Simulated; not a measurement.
# H7NOSi2: molecular dynamics

Aim: follow the molecule's vibrations and see whether its bonds hold. The start is relaxed first. Runs: 166 steps of 0.25 fs under a Langevin thermostat at 300 K; 40 steps of 2.5 fs under a Nosé-Hoover thermostat at 1000 K; 166 steps of 0.5 fs at constant energy, with velocities drawn for 700 K. SMILES of the start: N[SiH2]O[SiH3].

Method: RKS PBE0-D4/6-31G.

### 1 The system as given

Bond lengths: Si1–N2 1.820 Å, N2–H3 1.060 Å, N2–H4 1.060 Å, Si1–O5 1.680 Å, O5–Si6 1.680 Å, Si6–H7 1.460 Å, Si6–H8 1.460 Å, Si6–H9 1.460 Å, Si1–H10 1.459 Å, Si1–H11 1.459 Å. Angles (14 of 16 angles, heavy atoms first): N2–Si1–O5 109.4°, Si1–O5–Si6 125.0°, Si1–N2–H3 120.0°, Si1–N2–H4 120.0°, N2–Si1–H10 109.5°, N2–Si1–H11 109.5°, O5–Si1–H10 109.5°, O5–Si1–H11 109.5°, O5–Si6–H7 109.5°, O5–Si6–H8 109.5°, O5–Si6–H9 109.5°, H3–N2–H4 120.0°, H10–Si1–H11 109.5°, H7–Si6–H8 109.4°.

As a file:

```xyz
11

Si    0.0000    0.0000    0.0000
N     0.0000    0.0000    1.8200
H    -0.8770   -0.2713    2.3500
H     0.8770    0.2713    2.3500
O     1.5842    0.0000   -0.5594
Si    2.4906   -1.3762   -0.8866
H     1.6598   -2.3521   -1.5857
H     3.6318   -1.0202   -1.7249
H     2.9691   -1.9538    0.3660
H    -0.6877    1.1914   -0.4862
H    -0.6877   -1.1914   -0.4862
```

### 2 Preparing the start

Input file input.yaml:

```yaml
crystal:
  periodic: [false, false, false]
  atoms:
    - { symbol: Si, position_ang: [0.0, 0.0, 0.0] }
    - { symbol: "N", position_ang: [0.0, 0.0, 1.82] }
    - { symbol: H, position_ang: [-0.877, -0.2713, 2.35] }
    - { symbol: H, position_ang: [0.877, 0.2713, 2.35] }
    - { symbol: O, position_ang: [1.5842, 0.0, -0.5594] }
    - { symbol: Si, position_ang: [2.4906, -1.3762, -0.8866] }
    - { symbol: H, position_ang: [1.6598, -2.3521, -1.5857] }
    - { symbol: H, position_ang: [3.6318, -1.0202, -1.7249] }
    - { symbol: H, position_ang: [2.9691, -1.9538, 0.366] }
    - { symbol: H, position_ang: [-0.6877, 1.1914, -0.4862] }
    - { symbol: H, position_ang: [-0.6877, -1.1914, -0.4862] }
basis:
  gaussian: { orbitals: "6-31G" }
hamiltonian:
  xc: pbe0
  dispersion: d4
relax:
  f_tol: 0.02
  max_steps: 40
```

Command:

```sh
$ dft run input.yaml --threads 1 --pin off --max-ram 2048MiB --backend cpu --events-out ev --progress --plain --runs-dir out
```

The log of the run (excerpt; [...] marks lines left out):

```text
Warning: RAYON_NUM_THREADS=1 ignored (pool sized by the plan → 1); use --threads N
[...]
Functional definition: PBE0
[...]
766 factors; integrals over basis functions are off by at most 1.7e-4 eV
[...]
mean field -19392.89796588 eV, -712.6758552678 hartree, gradient 5.8e-5 eV, S^2 0.000000; 0 other end points of the search recorded, 0 dependent functions left out
[...]
reference -19392.89799679 eV, -712.6758564035 hartree; 25, 25 occupied and 33, 33 virtual orbitals, 766 factors
relax step   1: F+E_penalty+E_count = -19393.08530791 eV  Δ(F+E_penalty+E_count) = +0.000e0 eV  max|allowed force component| = 2.472e0 eV/Å  Δτ_max = 0.0000 Å  (24 SCF iters, accepted)
[...]
relax step   4: F+E_penalty+E_count = -19393.66255615 eV  Δ(F+E_penalty+E_count) = -8.433e-2 eV  max|allowed force component| = 3.098e-1 eV/Å  Δτ_max = 0.2000 Å  (27 SCF iters, accepted)
[...]
relax step   7: F+E_penalty+E_count = -19393.74419053 eV  Δ(F+E_penalty+E_count) = -6.831e-4 eV  max|allowed force component| = 5.120e-1 eV/Å  Δτ_max = 0.2000 Å  (28 SCF iters, accepted)
[...]
relax step  10: F+E_penalty+E_count = -19393.76188690 eV  Δ(F+E_penalty+E_count) = +1.119e-2 eV  max|allowed force component| = 2.503e-1 eV/Å  Δτ_max = 0.1958 Å  (27 SCF iters, rejected (line search))
[...]
relax step  13: F+E_penalty+E_count = -19393.76432833 eV  Δ(F+E_penalty+E_count) = +9.157e-3 eV  max|allowed force component| = 2.153e-1 eV/Å  Δτ_max = 0.1486 Å  (27 SCF iters, rejected (line search))
[...]
relax step  15: F+E_penalty+E_count = -19393.77386725 eV  Δ(F+E_penalty+E_count) = -3.818e-4 eV  max|allowed force component| = 4.271e-3 eV/Å  Δτ_max = 0.0142 Å  (23 SCF iters, accepted)
766 factors; integrals over basis functions are off by at most 1.6e-4 eV
mean field -19393.59728773 eV, -712.7015548718 hartree, gradient 1.6e-5 eV, S^2 0.000000; 1 other end points of the search recorded, 0 dependent functions left out
[...]
reference -19393.59731897 eV, -712.7015560198 hartree; 25, 25 occupied and 33, 33 virtual orbitals, 766 factors
Total energy: -19393.77389849 eV, -712.7080451974 hartree
Atom 0 at    -0.124887     0.048352     0.105864 Å, force    -0.003157     0.002082    -0.001611 eV/Å
Atom 1 at    -0.170474     0.094458     1.853370 Å, force    -0.001361     0.002475     0.000193 eV/Å
Atom 2 at    -0.548804    -0.655865     2.408336 Å, force    -0.000039    -0.001086     0.000465 eV/Å
Atom 3 at     0.286623     0.812699     2.391282 Å, force     0.000159     0.000183     0.001129 eV/Å
Atom 4 at     1.219069    -0.710999    -0.576175 Å, force    -0.001423    -0.001052    -0.000046 eV/Å
Atom 5 at     2.613058    -1.563719    -0.982178 Å, force     0.004271    -0.002716    -0.002310 eV/Å
Atom 6 at     2.254865    -2.791113    -1.777762 Å, force     0.000728     0.000754     0.000939 eV/Å
Atom 7 at     3.522446    -0.697006    -1.811486 Å, force    -0.001595     0.000089     0.001083 eV/Å
Atom 8 at     3.353615    -1.992955     0.258620 Å, force    -0.000884     0.000982    -0.001518 eV/Å
Atom 9 at    -0.109126     1.470528    -0.371572 Å, force     0.001823    -0.002047     0.001215 eV/Å
Atom 10 at    -1.336285    -0.716679    -0.341299 Å, force     0.001479     0.000335     0.000462 eV/Å
Dipole moment:     0.040474    -0.032044     0.309590 e Å
```

It took 62 s on 1 thread of Intel Xeon Platinum 8259CL at 2.50GHz (Skylake/Cascade Lake), shared host; peak memory 0.15 GiB.

The steps of the relaxation:

```csv
step,energy from step 1 (eV),largest force component (eV/Å)
1,0.0000,2.4716
2,-0.3785,1.1705
3,-0.4929,0.3345
4,-0.5772,0.3098
5,-0.5998,1.0262
6,-0.6582,0.5393
7,-0.6589,0.5120
8,-0.6861,0.0865
9,-0.6878,0.0102
10x,-0.6766,0.2503
11,-0.6880,0.0202
12,-0.6882,0.0508
13x,-0.6790,0.2153
14x,-0.6763,0.3270
15,-0.6886,0.0043
```

Step 1 is the start. 3 steps were tried and not accepted (10, 13, 14; marked x where the table lists them).

After: Bond lengths: Si1–N2 1.749 Å, N2–H3 1.007 Å, N2–H4 1.007 Å, Si1–O5 1.688 Å, O5–Si6 1.684 Å, Si6–H7 1.506 Å, Si6–H8 1.505 Å, Si6–H9 1.507 Å, Si1–H10 1.500 Å, Si1–H11 1.501 Å. Angles (14 of 16 angles, heavy atoms first): N2–Si1–O5 115.9°, Si1–O5–Si6 169.9°, Si1–N2–H3 122.7°, Si1–N2–H4 122.7°, N2–Si1–H10 107.1°, N2–Si1–H11 106.9°, O5–Si1–H10 106.8°, O5–Si1–H11 107.0°, O5–Si6–H7 110.1°, O5–Si6–H8 110.0°, O5–Si6–H9 110.6°, H3–N2–H4 114.1°, H10–Si1–H11 113.4°, H7–Si6–H8 108.8°.

### 3 Run 1

166 steps of 0.25 fs under a Langevin thermostat at 300 K, from the relaxed start.

Input file input.yaml:

```yaml
crystal:
  periodic: [false, false, false]
  atoms:
    - { symbol: Si, position_ang: [-0.124887, 0.048352, 0.105864] }
    - { symbol: "N", position_ang: [-0.170474, 0.094458, 1.85337] }
    - { symbol: H, position_ang: [-0.548804, -0.655865, 2.408336] }
    - { symbol: H, position_ang: [0.286623, 0.812699, 2.391282] }
    - { symbol: O, position_ang: [1.219069, -0.710999, -0.576175] }
    - { symbol: Si, position_ang: [2.613058, -1.563719, -0.982178] }
    - { symbol: H, position_ang: [2.254865, -2.791113, -1.777762] }
    - { symbol: H, position_ang: [3.522446, -0.697006, -1.811486] }
    - { symbol: H, position_ang: [3.353615, -1.992955, 0.25862] }
    - { symbol: H, position_ang: [-0.109126, 1.470528, -0.371572] }
    - { symbol: H, position_ang: [-1.336285, -0.716679, -0.341299] }
basis:
  gaussian: { orbitals: "6-31G" }
hamiltonian:
  xc: pbe0
  dispersion: d4
md:
  timestep: 0.25
  n_steps: 166
  ensemble: nvt_langevin
  temperature: 300.0
  initial_velocities: maxwell_boltzmann
  seed: 673218
  friction: 0.05
```

Command:

```sh
$ dft run input.yaml --threads 1 --pin off --max-ram 2048MiB --backend cpu --events-out ev --progress --plain --runs-dir out
```

The log of the run (excerpt; [...] marks lines left out):

```text
Warning: RAYON_NUM_THREADS=1 ignored (pool sized by the plan → 1); use --threads N
[...]
[... 1 set-up line as earlier in the session ...]
[...]
765 factors; integrals over basis functions are off by at most 1.6e-4 eV
[...]
mean field -19393.59728646 eV, -712.7015548248 hartree, gradient 8.2e-5 eV, S^2 0.000000; 0 other end points of the search recorded, 0 dependent functions left out
[...]
reference -19393.59731775 eV, -712.7015559748 hartree; 25, 25 occupied and 33, 33 virtual orbitals, 765 factors
md step     0: t =     0.00 fs  T =   272.7 K  F+E_penalty+E_count = -19393.77386597 eV  E_kin = 0.387780 eV  (24 SCF iters)
[...]
md step    20: t =     5.00 fs  T =   192.6 K  F+E_penalty+E_count = -19393.58342995 eV  E_kin = 0.273815 eV  (25 SCF iters)
[...]
md step    40: t =    10.00 fs  T =   159.4 K  F+E_penalty+E_count = -19393.46573728 eV  E_kin = 0.226708 eV  (23 SCF iters)
[...]
md step    60: t =    15.00 fs  T =   154.1 K  F+E_penalty+E_count = -19393.43173405 eV  E_kin = 0.219069 eV  (23 SCF iters)
[...]
md step    80: t =    20.00 fs  T =   182.4 K  F+E_penalty+E_count = -19393.51103881 eV  E_kin = 0.259297 eV  (22 SCF iters)
md step    81: t =    20.25 fs  T =   169.4 K  F+E_penalty+E_count = -19393.52121407 eV  E_kin = 0.240891 eV  (22 SCF iters)
md step    82: t =    20.50 fs  T =   177.9 K  F+E_penalty+E_count = -19393.53118349 eV  E_kin = 0.252961 eV  (23 SCF iters)
```

### 4 The output, continued: dynamics from the start

Output, continued (excerpt; [...] marks lines left out):

```text
md step    83: t =    20.75 fs  T =   225.4 K  F+E_penalty+E_count = -19393.54204216 eV  E_kin = 0.320538 eV  (23 SCF iters)
[...]
md step   104: t =    26.00 fs  T =   343.5 K  F+E_penalty+E_count = -19393.58462374 eV  E_kin = 0.488393 eV  (23 SCF iters)
[...]
md step   125: t =    31.25 fs  T =   269.2 K  F+E_penalty+E_count = -19393.45580331 eV  E_kin = 0.382704 eV  (22 SCF iters)
[...]
md step   146: t =    36.50 fs  T =   266.4 K  F+E_penalty+E_count = -19393.34209205 eV  E_kin = 0.378783 eV  (23 SCF iters)
[...]
md step   165: t =    41.25 fs  T =   291.8 K  F+E_penalty+E_count = -19393.53807929 eV  E_kin = 0.414842 eV  (23 SCF iters)
[...]
md step   166: t =    41.50 fs  T =   271.6 K  F+E_penalty+E_count = -19393.53919788 eV  E_kin = 0.386240 eV  (26 SCF iters)
Total energy: -19393.53922894 eV, -712.6994212504 hartree
[...]
Atom 1 at    -0.106282     0.106899     1.828210 Å, force     1.035155     1.709034    -0.266954 eV/Å
Atom 2 at    -0.427739    -0.539566     2.487496 Å, force    -0.397786    -1.061303     0.872013 eV/Å
Atom 3 at     0.380029     0.913859     2.207589 Å, force    -0.285005    -0.337111     0.319143 eV/Å
Atom 4 at     1.208970    -0.728716    -0.672582 Å, force     0.016367     0.345441    -0.371970 eV/Å
Atom 5 at     2.694464    -1.427563    -1.094696 Å, force    -0.094036     0.002099     0.325589 eV/Å
Atom 6 at     2.568999    -2.704734    -1.927144 Å, force    -0.119698     0.371914     0.199579 eV/Å
Atom 7 at     3.607961    -0.470558    -1.859726 Å, force    -0.258498    -0.178510     0.218282 eV/Å
Atom 8 at     3.236125    -1.758911     0.271628 Å, force     0.464741    -0.150866    -0.183635 eV/Å
Atom 9 at    -0.242315     1.459557    -0.296047 Å, force     0.117164    -0.441850    -0.211831 eV/Å
Atom 10 at    -1.198272    -0.954669    -0.216586 Å, force    -0.493536     0.063727    -0.198328 eV/Å
Dipole moment:     0.093740     0.045159     0.277262 e Å
```

Wall time 10 min (1 thread of Intel Xeon Platinum 8259CL at 2.50GHz (Skylake/Cascade Lake), shared host); peak memory 0.15 GiB.

### 5 What the atoms did

The trajectory, every 7 steps (energies from step 0):

```csv
time (fs),T (K),potential energy change (meV/atom)
0.0,273,0.0
1.8,227,5.0
3.5,234,12.4
5.2,171,18.0
7.0,195,18.4
8.8,176,21.5
10.5,152,30.4
12.2,160,33.2
14.0,157,31.7
15.8,130,30.7
17.5,148,28.5
19.2,181,26.2
21.0,230,20.1
22.8,316,16.1
24.5,343,20.2
26.2,341,17.3
28.0,357,20.3
29.8,335,23.7
31.5,261,30.0
33.2,255,36.2
35.0,244,39.7
36.8,286,39.1
38.5,240,34.7
40.2,323,23.6
41.5,272,21.3
```

time (fs), T (K) and a bar:
```
      0.0        273 #################
      1.8        227 ##########
      3.5        234 ###########
      5.5        172 ###
      7.2        207 ########
      9.0        170 ###
     10.8        160 #
     12.8        151 
     14.5        156 #
     16.2        160 #
     18.0        172 ###
     19.8        170 ###
     21.8        276 #################
     23.5        341 ##########################
     25.2        371 ##############################
     27.0        365 #############################
     28.8        336 #########################
     30.8        302 #####################
     32.5        265 ################
     34.2        240 ############
     36.0        270 ################
     38.0        236 ############
     39.8        303 #####################
     41.5        272 ################
```

### 6 Frames from the trajectory

Positions (Å) and forces (eV/Å):

```xyz
11
time_fs=5.2 T=171 dE=0.1980
Si   -0.145    0.053    0.119    0.801    0.760   -1.086
N    -0.149    0.098    1.870   -0.116    0.635    0.168
H    -0.510   -0.691    2.384    0.042    0.050    0.160
H     0.123    0.898    2.447   -0.053   -0.650   -0.507
O     1.222   -0.706   -0.588   -0.247   -0.036    0.259
Si    2.638   -1.569   -1.000   -1.196   -0.150    1.198
H     2.206   -2.844   -1.673    0.198    0.082   -0.288
H     3.475   -0.647   -1.762    0.545    0.253   -0.637
H     3.388   -2.001    0.250   -0.022    0.103   -0.145
H    -0.135    1.494   -0.531   -0.054   -0.899    0.779
H    -1.383   -0.668   -0.343    0.103   -0.148    0.098
11
time_fs=10.5 T=152 dE=0.3340
Si   -0.155    0.054    0.115    1.265   -1.176    0.465
N    -0.145    0.112    1.875   -0.761   -1.240   -0.286
H    -0.470   -0.701    2.404    0.239    0.450   -0.351
H    -0.010    0.902    2.454    0.437    0.831    0.287
O     1.210   -0.705   -0.591    0.463   -0.551   -0.017
Si    2.660   -1.574   -1.015   -1.483    1.246    0.232
H     2.208   -2.831   -1.721    0.286    0.207   -0.293
H     3.560   -0.562   -1.750   -0.304   -0.667    0.012
H     3.370   -2.021    0.204    0.310   -0.112    0.418
H    -0.138    1.343   -0.492   -0.058    1.621   -0.271
H    -1.398   -0.622   -0.283   -0.394   -0.610   -0.197
11
time_fs=15.5 T=160 dE=0.3393
Si   -0.154    0.050    0.114    0.054   -0.269    0.053
N    -0.145    0.126    1.882   -0.177    0.907   -0.010
H    -0.524   -0.647    2.384   -0.170   -0.558    0.299
H    -0.040    0.940    2.493    0.321   -0.416   -0.784
O     1.199   -0.702   -0.601    0.886   -0.875   -0.256
Si    2.680   -1.566   -1.025   -1.605    1.145    1.655
H     2.293   -2.763   -1.788    0.010   -0.342   -0.509
H     3.598   -0.602   -1.691    0.103    0.013   -0.348
H     3.369   -2.030    0.252   -0.096    0.050   -0.233
H    -0.138    1.387   -0.528   -0.084    0.482    0.187
H    -1.510   -0.613   -0.217    0.759   -0.136   -0.053
11
time_fs=20.8 T=225 dE=0.2318
Si   -0.148    0.057    0.115    0.473    0.787   -0.371
N    -0.145    0.146    1.887   -0.886   -1.282   -0.632
H    -0.579   -0.621    2.415    0.443    0.652   -0.329
H     0.051    0.953    2.431    0.406    0.558    0.279
O     1.201   -0.706   -0.615    0.473   -0.589   -0.117
Si    2.683   -1.534   -1.028   -1.131    0.619    1.223
H     2.392   -2.732   -1.883   -0.010    0.057   -0.123
H     3.629   -0.570   -1.674   -0.008    0.012   -0.203
H     3.341   -2.010    0.269   -0.132    0.045   -0.346
H    -0.132    1.477   -0.524   -0.024   -0.621    0.610
H    -1.461   -0.598   -0.272    0.397   -0.239    0.008
11
time_fs=26.0 T=343 dE=0.1892
Si   -0.146    0.061    0.116    1.831    0.739    0.056
N    -0.151    0.152    1.883    0.028    0.628   -0.745
H    -0.607   -0.582    2.395    0.168    0.115    0.500
H     0.163    0.994    2.379   -0.264   -0.972   -0.210
O     1.198   -0.727   -0.643   -0.230    0.172    0.154
Si    2.678   -1.494   -1.045   -0.677    0.095   -0.192
H     2.517   -2.680   -1.997   -0.224    0.239    0.298
H     3.619   -0.578   -1.785   -0.046    0.156    0.173
H     3.278   -1.984    0.227    0.263   -0.090    0.177
H    -0.183    1.508   -0.364    0.142   -0.363    0.068
H    -1.310   -0.662   -0.318   -0.991   -0.719   -0.280
11
time_fs=31.0 T=300 dE=0.3061
Si   -0.136    0.057    0.116    0.870   -0.333   -0.426
N    -0.140    0.160    1.866    0.066    0.114   -0.949
H    -0.577   -0.511    2.442   -0.267   -0.804    0.685
H     0.284    0.921    2.353    0.161    0.318    0.199
O     1.210   -0.751   -0.653   -1.403    1.107    0.404
Si    2.670   -1.457   -1.064    0.474   -0.648   -0.219
H     2.630   -2.653   -2.026   -0.414    0.252    0.327
H     3.567   -0.522   -1.844    0.026    0.157    0.387
H     3.199   -1.981    0.251    0.385    0.117   -0.186
H    -0.217    1.559   -0.203    0.212   -0.663   -0.418
H    -1.248   -0.849   -0.353   -0.109    0.384    0.197
11
time_fs=36.2 T=269 dE=0.4318
Si   -0.122    0.032    0.117    0.470   -1.987   -0.831
N    -0.126    0.144    1.832   -0.079   -0.301    1.797
H    -0.497   -0.501    2.532    0.323    0.096   -0.760
H     0.352    0.915    2.275   -0.080    0.083   -0.018
O     1.221   -0.754   -0.660   -1.516    1.288    0.207
Si    2.676   -1.438   -1.088    0.966    0.248    0.940
H     2.647   -2.614   -1.960   -0.427   -0.672   -0.444
H     3.594   -0.494   -1.846   -0.101    0.072    0.315
H     3.201   -1.880    0.276    0.395    0.059   -0.438
H    -0.251    1.474   -0.133    0.162    0.478   -0.896
H    -1.186   -0.970   -0.302   -0.113    0.636    0.128
11
time_fs=41.5 T=272 dE=0.2347
Si   -0.111   -0.003    0.110    0.015   -0.323   -0.702
N    -0.106    0.107    1.828    1.035    1.709   -0.267
H    -0.428   -0.540    2.487   -0.398   -1.061    0.872
H     0.380    0.914    2.208   -0.285   -0.337    0.319
O     1.209   -0.729   -0.673    0.016    0.345   -0.372
Si    2.695   -1.428   -1.095   -0.094    0.002    0.326
H     2.569   -2.705   -1.927   -0.120    0.372    0.200
H     3.608   -0.471   -1.860   -0.259   -0.178    0.218
H     3.236   -1.759    0.272    0.465   -0.151   -0.184
H    -0.242    1.460   -0.296    0.117   -0.442   -0.212
H    -1.198   -0.955   -0.217   -0.493    0.064   -0.198
```

On run 1: Against a set 300 K the second half averages 296 K with a spread of 44 K. The bonding pattern survives the run.

### 7 Run 2

40 steps of 2.5 fs under a Nosé-Hoover thermostat at 1000 K, from the relaxed start.

Changes to input.yaml since step 3:

```diff
@@ -20,8 +20,7 @@
 md:
-  timestep: 0.25
-  n_steps: 166
-  ensemble: nvt_langevin
-  temperature: 300.0
+  timestep: 2.5
+  n_steps: 40
+  ensemble: nvt_nose_hoover
+  temperature: 1000.0
   initial_velocities: maxwell_boltzmann
-  seed: 673218
-  friction: 0.05
+  seed: 858962
```

Command:

```sh
$ dft run input.yaml --threads 1 --pin off --max-ram 2048MiB --backend cpu --events-out ev --progress --plain --runs-dir out
```

The log of the run (excerpt; [...] marks lines left out):

```text
Warning: RAYON_NUM_THREADS=1 ignored (pool sized by the plan → 1); use --threads N
[...]
[... 1 set-up line as earlier in the session ...]
[...]
765 factors; integrals over basis functions are off by at most 1.6e-4 eV
[...]
mean field -19393.59728646 eV, -712.7015548248 hartree, gradient 8.2e-5 eV, S^2 0.000000; 0 other end points of the search recorded, 0 dependent functions left out
[...]
reference -19393.59731775 eV, -712.7015559748 hartree; 25, 25 occupied and 33, 33 virtual orbitals, 765 factors
md step     0: t =     0.00 fs  T =  1000.0 K  F+E_penalty+E_count = -19393.77386597 eV  E_kin = 1.163340 eV  conserved = -19392.61052598 eV  (24 SCF iters)
[...]
md step    10: t =    25.00 fs  T =   731.4 K  F+E_penalty+E_count = -19392.35295378 eV  E_kin = 0.850823 eV  conserved = -19391.52099547 eV  (28 SCF iters, 7 dispersion substeps)
[...]
Atom 1 at    -1.215004     0.804860     0.537920 Å, force    -2.731418     5.201250     1.401257 eV/Å
Atom 2 at    -2.870551   -11.910132    10.593981 Å, force     0.001676     0.001916     0.000500 eV/Å
Atom 3 at    14.166857     7.528745    15.703219 Å, force    -0.001679    -0.001913    -0.000504 eV/Å
Atom 4 at     1.421643    -0.725309    -0.131506 Å, force     2.008986    -0.471304    -0.426847 eV/Å
Atom 5 at     2.576012    -1.560280    -1.127417 Å, force     0.575441     1.172991     0.838268 eV/Å
Atom 6 at     1.991332    -1.752474    -2.435765 Å, force    -0.614181    -0.386855    -0.968319 eV/Å
Atom 7 at     3.669200    -0.529697    -1.375254 Å, force     0.012626    -0.501522     0.278475 eV/Å
Atom 8 at     2.989059    -2.861152    -0.515510 Å, force     0.055689     0.107704     0.102594 eV/Å
Atom 9 at    -0.613707     1.079801    -1.059050 Å, force    -0.381678     0.069267     1.154955 eV/Å
Atom 10 at    -1.044876    -1.204597    -0.247272 Å, force     0.112416    -1.664578    -0.691267 eV/Å
Dipole moment:     0.636160    -0.519447    -0.495165 e Å
```

Run time: 2.8 min. Hardware: 1 thread of Intel Xeon Platinum 8259CL at 2.50GHz (Skylake/Cascade Lake), shared host; peak memory 0.15 GiB.

### 8 What the atoms did

One step in 2; energies are changes from step 0:

```csv
time (fs),T (K),potential energy change (meV/atom),conserved energy change (meV/atom)
0.0,1000,0.0,0.00
5.0,470,68.7,12.58
10.0,349,79.2,10.21
15.0,530,55.0,4.95
20.0,618,82.9,41.60
25.0,731,129.2,99.05
30.0,587,306.2,259.69
35.0,484,161.8,103.21
40.0,542,115.1,61.84
45.0,622,51.7,6.05
50.0,446,76.7,11.55
55.0,442,76.5,9.85
60.0,688,52.2,10.18
65.0,677,66.3,21.42
70.0,1287,187.5,204.43
75.0,1721,141.7,201.44
80.0,30719,780.4,3900.30
85.0,26111,1138.7,4041.89
90.0,23349,809.1,3950.92
95.0,460997,1522.1,63277.71
100.0,200776,1432.4,63269.30
```

time (fs), T (K) and a bar:
```
      0.0       1000 
      5.0        470 
      7.5        547 
     12.5        235 
     17.5        481 
     22.5        884 
     25.0        731 
     30.0        587 
     35.0        484 
     40.0        542 
     42.5        510 
     47.5        378 
     52.5        611 
     57.5        492 
     60.0        688 
     65.0        677 
     70.0       1287 
     75.0       1721 
     77.5       4632 
     82.5      29213 ##
     87.5      24519 ##
     92.5     140432 #########
     95.0     460997 ##############################
    100.0     200776 #############
```

Bonds that form or break, judged by distance (formed within 1.15 times the sum of covalent radii and held on average over 10 fs, broken when stretched by half; pairs already stretched at the start don't count as bonds):

```csv
time (fs),bond,event
80.0,N2–H3,breaks
95.0,N2–H4,breaks
```

(Continued in part 2 of 2.)
